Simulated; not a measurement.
**LiRh (P-6m2): magnetic orders compared**

The task here is to estimate one member of a computed series from the others.

Computed with an electronic-structure code (DFT r²SCAN, scalar-relativistic, plane waves, PAW, unless a step's input says otherwise).

### The structure to begin with

Symmetry: P-6m2, No. 187, hexagonal system. Conventional cell: a = 2.647 Å, b = 2.647 Å, c = 4.331 Å, α = 90.00°, β = 90.00°, γ = 120.00°. Li (site symmetry -6m2) has 6 Li at 2.65 Å and 6 Rh at 2.65 Å as nearest neighbours. Rh (site symmetry -6m2) has 6 Rh at 2.65 Å and 6 Li at 2.65 Å as nearest neighbours.

Coordinates:

```cif
data_structure
_symmetry_space_group_name_H-M 'P 1'
_symmetry_Int_Tables_number 1
_cell_length_a 2.6467
_cell_length_b 2.6467
_cell_length_c 4.3312
_cell_angle_alpha 90.000
_cell_angle_beta 90.000
_cell_angle_gamma 120.000
_cell_volume 26.28
loop_
_atom_site_label
_atom_site_type_symbol
_atom_site_fract_x
_atom_site_fract_y
_atom_site_fract_z
_atom_site_occupancy
Li1 Li 0.00000 0.00000 0.50000 1
Rh1 Rh 0.66667 0.33333 0.00000 1
```

An earlier run at r²SCAN left this cell at 13.138 Å³/atom and -0.03 GPa (20×20×10 mesh).

Set-up of the first run:

Contents of input.yaml:

```yaml
crystal:
  lattice:
    - [2.6466911492, 0.0, 0.0]
    - [-1.3233455746, 2.2921017712, 0.0]
    - [0.0, 0.0, 8.6624687293]
  atoms:
    - { symbol: Li, position: [0.0, 0.0, 0.25] }
    - { symbol: Rh, position: [0.6666666667, 0.3333333333, 0.0], spin: 1.0 }
    - { symbol: Li, position: [0.0, 0.0, 0.75] }
    - { symbol: Rh, position: [0.6666666667, 0.3333333333, 0.5], spin: 1.0 }
basis:
  ecutwfc: 500
  ecutrho_ratio: 4
kpoints:
  mp_grid: { grid: [16, 16, 4] }
hamiltonian:
  xc: r2scan
scf:
  occupations: { method: gaussian, width: 0.05 }
  lower_state_search: "off"
output:
  forces: true
  stress: true
  eigenvalues: true
  populations: true
magnetization:
  spin_polarized: true
```

The run is started by

```sh
$ dft run input.yaml --threads 2 --pin off --max-ram 5120MiB --backend cpu --events-out ev --progress --plain --runs-dir out
```

Steps of the session up to this table: Ferromagnetic, larger cell; Antiferromagnetic, propagation vector (0, 0, 1/2); Antiferromagnetic, propagation vector (0, 1/2, 0); Antiferromagnetic, propagation vector (0, 1/2, 1/2); No spin polarisation.

One table of the session follows, with a row left open; its other results are not shown here.

```
                                              order  above the lowest (meV/atom)  largest moment (μB)
                                      ferromagnetic                            ?                    ?
  antiferromagnetic, propagation vector (0, 0, 1/2)                          0.0                 0.54
  antiferromagnetic, propagation vector (0, 1/2, 0)                          4.2                 0.17
antiferromagnetic, propagation vector (0, 1/2, 1/2)                          4.5                 0.18
                               no spin polarisation                          8.2                 0.00
```

Estimate the missing values for ferromagnetic.

**Answer.** above the lowest (meV/atom): 1.8; largest moment (μB): 0.45. In the column «above the lowest (meV/atom)» it lies between antiferromagnetic, propagation vector (0, 0, 1/2) (0.0) and antiferromagnetic, propagation vector (0, 1/2, 0) (4.2).

The first row is the run of the earlier session that started with parallel moments (-3310.3762 eV/atom). A larger cell is measured against the parallel state in that same cell where that was run, so that mesh errors cancel.

The work goes on in this order: antiferromagnetic, propagation vector (0, 0, 1/2), the lowest.

Caveats from the session: Only these orders were tried, at zero temperature; the one found in experiment may not be among them. Warnings in the runs' records: stability check not made.

Wall time of the runs, where recorded: r2SCAN fixed-volume relaxation (2 atoms), 74 s; r2SCAN single point (7 runs, 2 to 4 atoms), 7.6 s to 3.6 min each; r2SCAN cell relaxation (4 atoms), 2.9 min. They ran on 2 threads of Arm Neoverse V2. The times give a sense of scale, and aren't a controlled comparison. The hosts were shared, so the times are rough. The program was a development build.
